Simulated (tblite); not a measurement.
# C2H3NOSi (SMILES N#C[SiH2]C=O): a chain of runs

We compute energy and forces (GFN2-xTB), then energy and gradient (GFN2-xTB), then energy and forces (GFN2-xTB) of C2H3NOSi. The setting varied is the electronic temperature. Input form: a Python script.

The calculation is run with tblite 0.8.0.

5 further runs of the same task are left out: 5 set aside as unsound or not needed.

**1. The molecule**

C2H3NOSi: 8 atoms, total charge 0, spin state singlet. As SMILES, `N#C[SiH2]C=O`. The shape is that of a GFN2-xTB optimisation. This is one conformer, not always the lowest.

Bond lengths: N1–C2 1.146 Å, C2–Si3 1.867 Å, Si3–C4 1.925 Å, C4–O5 1.203 Å, Si3–H6 1.463 Å, Si3–H7 1.457 Å, C4–H8 1.112 Å. Angles: N1–C2–Si3 179.8°, C2–Si3–C4 103.9°, Si3–C4–O5 123.3°, C2–Si3–H6 107.0°, C2–Si3–H7 109.2°, C4–Si3–H6 108.5°, C4–Si3–H7 111.4°, Si3–C4–H8 117.3°, O5–C4–H8 119.4°, H6–Si3–H7 116.1°.

**2. Energy and forces at GFN2-xTB (electronic temperature 50 K) (run 1)**

File start.xyz:

```xyz
8
start geometry
N     -1.618340    -1.453970     1.783830
C     -0.852400    -0.757080     1.293620
Si     0.399020     0.378190     0.498650
C      0.157160     0.086150    -1.388330
O      1.066670    -0.132910    -2.144340
H     -0.007570     1.747870     0.811940
H      1.736510    -0.006750     0.928760
H     -0.881050     0.138500    -1.784120
```

File run.py:

```python
import json
import numpy as np
from tblite.interface import Calculator
from tblite.interface import symbols_to_numbers

symbols = list(map(str, np.loadtxt("start.xyz", skiprows=2, usecols=0, dtype=str, ndmin=1)))
numbers = np.array(symbols_to_numbers(symbols))
positions = np.loadtxt("start.xyz", skiprows=2, usecols=(1, 2, 3), ndmin=2) / 0.5291772

calculator = Calculator("GFN2-xTB", numbers, positions, charge=0, uhf=0)
calculator.set("temperature", 50 * 3.166811563e-6)  # kelvin to hartree
result = calculator.singlepoint()

print(f"Total energy: {result.get('energy') * 2625.4996:.8f} kJ/mol")
eps = np.atleast_2d(result.get("orbital-energies")) * 27.211386
occ = np.atleast_2d(result.get("orbital-occupations"))
filled = occ.sum(axis=0) if eps.shape[0] == 1 else occ[0]
homo = np.nonzero(filled > 0.5)[0].max()
print(f"HOMO {eps[0, homo]:.4f} eV")
if homo + 1 < eps.shape[1]:
    print(f"LUMO {eps[0, homo + 1]:.4f} eV, gap {eps[0, homo + 1] - eps[0, homo]:.4f} eV")
mu = result.get("dipole") * 2.541746
print(f"|mu|: {np.linalg.norm(mu):.4f} D, components " + " ".join(f"{c:.4f}" for c in mu))
q = result.get("charges")
g = result.get("gradient")
print("atom     charge      dE/dx        dE/dy        dE/dz   (Eh/bohr)")
for i, s in enumerate(symbols):
    print(f"{s:<2}{i + 1:<3} {q[i]:9.4f} {g[i, 0]:12.7f} {g[i, 1]:12.7f} {g[i, 2]:12.7f}")
print(f"gradient norm {np.linalg.norm(g):.6f} Eh/bohr")
out = {k: np.asarray(result.get(k)).tolist() for k in ("energy", "gradient", "charges", "dipole", "orbital-energies", "orbital-occupations")}
out.update(symbols=symbols, positions=(positions * 0.529177210903).tolist())
json.dump(out, open("results.json", "w"))
```

Launch:

```
python run.py
```

Log:

```text
------------------------------------------------------------
  cycle        total energy    energy error   density error
------------------------------------------------------------
      1     -14.12176229583  -1.4319848E+01   3.4794593E-01
      2     -14.32758544351  -2.0582315E-01   1.8508730E-01
      3     -14.35767352909  -3.0088086E-02   1.3676239E-01
      4     -14.42031962499  -6.2646096E-02   4.6516116E-02
      5     -14.42549810735  -5.1784824E-03   1.6290053E-02
      6     -14.42599826695  -5.0015960E-04   7.6027066E-03
      7     -14.42600149001  -3.2230592E-06   5.0184902E-03
      8     -14.42600270712  -1.2171064E-06   2.1833725E-03
      9     -14.42602479772  -2.2090600E-05   6.2775877E-04
     10     -14.42602547121  -6.7349063E-07   2.1750477E-04
     11     -14.42602552818  -5.6967055E-08   7.1514826E-05
     12     -14.42602554343  -1.5258021E-08   1.6041614E-05
------------------------------------------------------------

 total:                                   0.005 sec
Total energy: -37875.52429387 kJ/mol
HOMO -10.8241 eV
LUMO -8.3399 eV, gap 2.4842 eV
|mu|: 2.7806 D, components 0.8753 2.5995 0.4557
atom     charge      dE/dx        dE/dy        dE/dz   (Eh/bohr)
N 1     -0.1811   -0.0002324   -0.0002393    0.0002517
C 2      0.0046    0.0002318    0.0002080   -0.0003164
Si3      0.4506    0.0000220    0.0000246    0.0000219
C 4      0.1095   -0.0001145    0.0001393    0.0003186
O 5     -0.3111    0.0003551   -0.0001386   -0.0002233
H 6     -0.0524    0.0000052   -0.0000085    0.0000007
H 7     -0.0413   -0.0000181    0.0000027   -0.0000017
H 8      0.0212   -0.0002491    0.0000117   -0.0000516
gradient norm 0.000876 Eh/bohr
```

Wall time 0.14 s (1 thread of Intel Xeon Platinum 8259CL at 2.50GHz (Skylake/Cascade Lake), shared host).

**3. Energy and forces at GFN2-xTB (run 2)**

File input.xyz:

```xyz
8

N     -1.618340    -1.453970     1.783830
C     -0.852400    -0.757080     1.293620
Si     0.399020     0.378190     0.498650
C      0.157160     0.086150    -1.388330
O      1.066670    -0.132910    -2.144340
H     -0.007570     1.747870     0.811940
H      1.736510    -0.006750     0.928760
H     -0.881050     0.138500    -1.784120
```

File script.py:

```python
import json
import numpy as np
from tblite.interface import Calculator
from tblite.interface import symbols_to_numbers

symbols = list(map(str, np.loadtxt("input.xyz", skiprows=2, usecols=0, dtype=str, ndmin=1)))
numbers = np.array(symbols_to_numbers(symbols))
positions = np.loadtxt("input.xyz", skiprows=2, usecols=(1, 2, 3), ndmin=2) / 0.529177210903

calculator = Calculator("GFN2-xTB", numbers, positions, charge=0, uhf=0)
calculator.set("temperature", 300 * 3.166811563e-6)
res = calculator.singlepoint()

print(f"total energy: {res.get('energy') * 27.211386:.8f} eV")
eps = np.atleast_2d(res.get("orbital-energies")) * 27.211386
occ = np.atleast_2d(res.get("orbital-occupations"))
filled = occ.sum(axis=0) if eps.shape[0] == 1 else occ[0]
homo = np.nonzero(filled > 0.5)[0].max()
print("  MO   occupation   energy/eV")
for i in range(max(0, homo - 4), min(eps.shape[1], homo + 5)):
    print(f"{i + 1:4d} {filled[i]:10.4f} {eps[0, i]:12.4f}")
mu = res.get("dipole") * 2.541746
print(f"|mu|: {np.linalg.norm(mu):.4f} D, components " + " ".join(f"{c:.4f}" for c in mu))
q = res.get("charges")
g = res.get("gradient")
print("atom     charge      dE/dx        dE/dy        dE/dz   (Eh/bohr)")
for i, s in enumerate(symbols):
    print(f"{s:<2}{i + 1:<3} {q[i]:9.4f} {g[i, 0]:12.7f} {g[i, 1]:12.7f} {g[i, 2]:12.7f}")
print(f"gradient norm {np.linalg.norm(g):.6f} Eh/bohr")
out = {k: np.asarray(res.get(k)).tolist() for k in ("energy", "gradient", "charges", "dipole", "orbital-energies", "orbital-occupations")}
out.update(symbols=symbols, positions=(positions * 0.529177210903).tolist())
json.dump(out, open("results.json", "w"))
```

Launch:

```
python script.py
```

Log:

```text
------------------------------------------------------------
  cycle        total energy    energy error   density error
------------------------------------------------------------
      1     -14.12176231726  -1.4319848E+01   3.4794593E-01
      2     -14.32758547100  -2.0582315E-01   1.8508729E-01
      3     -14.35767354811  -3.0088077E-02   1.3676238E-01
      4     -14.42031962615  -6.2646078E-02   4.6516112E-02
      5     -14.42549810769  -5.1784815E-03   1.6290051E-02
      6     -14.42599826701  -5.0015932E-04   7.6027063E-03
      7     -14.42600149006  -3.2230546E-06   5.0184899E-03
      8     -14.42600270718  -1.2171171E-06   2.1833717E-03
      9     -14.42602479776  -2.2090583E-05   6.2775865E-04
     10     -14.42602547125  -6.7349016E-07   2.1750475E-04
     11     -14.42602552822  -5.6967055E-08   7.1514811E-05
     12     -14.42602554348  -1.5258017E-08   1.6041612E-05
------------------------------------------------------------

 total:                                   0.005 sec
total energy: -392.55214951 eV
  MO   occupation   energy/eV
   9     2.0000     -13.6538
  10     2.0000     -13.5277
  11     2.0000     -12.7295
  12     2.0000     -11.7079
  13     2.0000     -10.8241
  14     0.0000      -8.3399
  15     0.0000      -7.3802
  16     0.0000      -7.1674
  17     0.0000      -5.9745
|mu|: 2.7806 D, components 0.8753 2.5995 0.4557
atom     charge      dE/dx        dE/dy        dE/dz   (Eh/bohr)
N 1     -0.1811   -0.0002324   -0.0002393    0.0002517
C 2      0.0046    0.0002318    0.0002080   -0.0003163
Si3      0.4506    0.0000220    0.0000246    0.0000219
C 4      0.1095   -0.0001145    0.0001393    0.0003186
O 5     -0.3111    0.0003550   -0.0001386   -0.0002232
H 6     -0.0524    0.0000052   -0.0000085    0.0000007
H 7     -0.0413   -0.0000181    0.0000027   -0.0000017
H 8      0.0212   -0.0002491    0.0000117   -0.0000516
gradient norm 0.000876 Eh/bohr
```

Run time: 0.14 s. Hardware: 1 thread of Intel Xeon Platinum 8259CL at 2.50GHz (Skylake/Cascade Lake), shared host.

**4. Energy and forces at GFN2-xTB (electronic temperature 1000 K) (run 3)**

Changes to start.xyz since step 2:

```diff
@@ -1,3 +1,3 @@
 8
-start geometry
+
 N     -1.618340    -1.453970     1.783830
```

File xtb_job.py:

```python
"""GFN2-xTB energy and gradient"""
import json
import numpy as np
from tblite.interface import Calculator
from tblite.interface import symbols_to_numbers

symbols = list(map(str, np.loadtxt("start.xyz", skiprows=2, usecols=0, dtype=str, ndmin=1)))
numbers = np.array(symbols_to_numbers(symbols))
positions = np.loadtxt("start.xyz", skiprows=2, usecols=(1, 2, 3), ndmin=2) / 0.5291772

calculator = Calculator("GFN2-xTB", numbers, positions, charge=0, uhf=0)
calculator.set("temperature", 1000 * 3.166811563e-6)  # kB T in hartree
res = calculator.singlepoint()

print(f"total energy: {res.get('energy'):.8f} Eh")
eps = np.atleast_2d(res.get("orbital-energies")) * 27.211386
occ = np.atleast_2d(res.get("orbital-occupations"))
filled = occ.sum(axis=0) if eps.shape[0] == 1 else occ[0]
homo = np.nonzero(filled > 0.5)[0].max()
print(f"HOMO {eps[0, homo]:.4f} eV")
if homo + 1 < eps.shape[1]:
    print(f"LUMO {eps[0, homo + 1]:.4f} eV, gap {eps[0, homo + 1] - eps[0, homo]:.4f} eV")
mu = res.get("dipole") * 2.541746
print(f"dipole: {np.linalg.norm(mu):.4f} D, components " + " ".join(f"{c:.4f}" for c in mu))
q = res.get("charges")
g = res.get("gradient")
print("atom     charge      dE/dx        dE/dy        dE/dz   (Eh/bohr)")
for i, s in enumerate(symbols):
    print(f"{s:<2}{i + 1:<3} {q[i]:9.4f} {g[i, 0]:12.7f} {g[i, 1]:12.7f} {g[i, 2]:12.7f}")
print(f"gradient norm {np.linalg.norm(g):.6f} Eh/bohr")
out = {k: np.asarray(res.get(k)).tolist() for k in ("energy", "gradient", "charges", "dipole", "orbital-energies", "orbital-occupations")}
out.update(symbols=symbols, positions=(positions * 0.529177210903).tolist())
json.dump(out, open("results.json", "w"))
```

Launch:

```
python xtb_job.py
```

Log:

```text
------------------------------------------------------------
  cycle        total energy    energy error   density error
------------------------------------------------------------
      1     -14.12176230179  -1.4319848E+01   3.4794592E-01
      2     -14.32758532446  -2.0582302E-01   1.8508720E-01
      3     -14.35767351070  -3.0088186E-02   1.3676240E-01
      4     -14.42031965323  -6.2646143E-02   4.6516114E-02
      5     -14.42549810795  -5.1784547E-03   1.6290101E-02
      6     -14.42599827401  -5.0016606E-04   7.6027261E-03
      7     -14.42600149672  -3.2227087E-06   5.0185079E-03
      8     -14.42600271382  -1.2170990E-06   2.1833851E-03
      9     -14.42602480467  -2.2090851E-05   6.2776172E-04
     10     -14.42602547816  -6.7349390E-07   2.1750578E-04
     11     -14.42602553513  -5.6967531E-08   7.1515080E-05
     12     -14.42602555039  -1.5258035E-08   1.6041653E-05
------------------------------------------------------------

 total:                                   0.005 sec
total energy: -14.42602555 Eh
HOMO -10.8241 eV
LUMO -8.3399 eV, gap 2.4842 eV
dipole: 2.7806 D, components 0.8753 2.5995 0.4557
atom     charge      dE/dx        dE/dy        dE/dz   (Eh/bohr)
N 1     -0.1811   -0.0002324   -0.0002393    0.0002517
C 2      0.0046    0.0002318    0.0002080   -0.0003164
Si3      0.4506    0.0000220    0.0000246    0.0000220
C 4      0.1095   -0.0001145    0.0001393    0.0003185
O 5     -0.3111    0.0003550   -0.0001386   -0.0002232
H 6     -0.0524    0.0000052   -0.0000085    0.0000007
H 7     -0.0413   -0.0000181    0.0000027   -0.0000017
H 8      0.0212   -0.0002491    0.0000117   -0.0000517
gradient norm 0.000876 Eh/bohr
```

It took 0.14 s on 1 thread of Intel Xeon Platinum 8259CL at 2.50GHz (Skylake/Cascade Lake), shared host.

**5. Results**

| quantity | value |
| --- | --- |
| run 1, GFN2-xTB: total energy | -14.42603 Eh |
| run 1, GFN2-xTB: dipole moment | 2.78 D |
| run 1, GFN2-xTB: HOMO energy | -10.82 eV |
| run 1, GFN2-xTB: LUMO energy | -8.34 eV |
| run 1, GFN2-xTB: HOMO–LUMO gap | 2.48 eV |
| run 1, GFN2-xTB: largest force on an atom | 0.023 eV/Å |

**Reading.** Mulliken charges (run 1, GFN2-xTB) run from -0.31 on O5 to +0.45 on Si3.
